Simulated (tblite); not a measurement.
# C4H12SSi2: the cost of one run

Computed with tblite 0.8.0 and PySCF 2.14.0, with density-fitted response routines of our own, on a single molecule in the gas phase. Atoms are numbered from 0 throughout.

### Step 1. The starting structure

19 atoms, charge 0, multiplicity 1; geometry from: force field or distance geometry start.

Bonds of the start (Å): Si0–C1 1.91, C1–Si2 1.93, C1–C3 1.55, C3–C4 1.52, C4–S5 1.82, S5–C6 1.83, C6–C1 1.53, Si0–H7 1.49, Si0–H8 1.48, Si0–H9 1.50, Si2–H10 1.48, Si2–H11 1.48, Si2–H12 1.48, C3–H13 1.11, C3–H14 1.11, C4–H15 1.10, C4–H16 1.09, C6–H17 1.09, C6–H18 1.10.

### Step 2. Geometry optimisation with GFN2-xTB

What the job is given:

```
{"job": {"kind": "relax", "xc": "GFN2-xTB", "basis": "xTB"}, "charge": 0, "multiplicity": 1}
Si    -0.231300     1.814700    -0.541500
C      0.225800     0.008400    -0.142700
Si     2.140100     0.214700     0.031200
C     -0.420500    -0.550100     1.146200
C     -1.859100    -0.950500     0.844300
S     -1.816000    -1.606500    -0.852500
C     -0.137700    -0.997700    -1.243200
H      0.170500     2.730100     0.567400
H      0.377600     2.246000    -1.821300
H     -1.717900     1.919000    -0.666100
H      2.468100     1.141300     1.137000
H      2.720200     0.677600    -1.250500
H      2.711500    -1.106100     0.356000
H      0.125000    -1.453300     1.493700
H     -0.399000     0.160700     1.993600
H     -2.529700    -0.082600     0.879600
H     -2.233800    -1.696700     1.539800
H     -0.122200    -0.584900    -2.250500
H      0.518600    -1.874900    -1.228100
```

Started as:

```bash
> OMP_NUM_THREADS=1 python probes_run.py task.json out
```

One launch serves the whole session: the jobs run in the order shown.

Q: Estimate the wall time and peak memory of this first job on 1 thread of Arm Neoverse N1, shared host.

About 1.3 s, with a peak of 0.18 GiB.
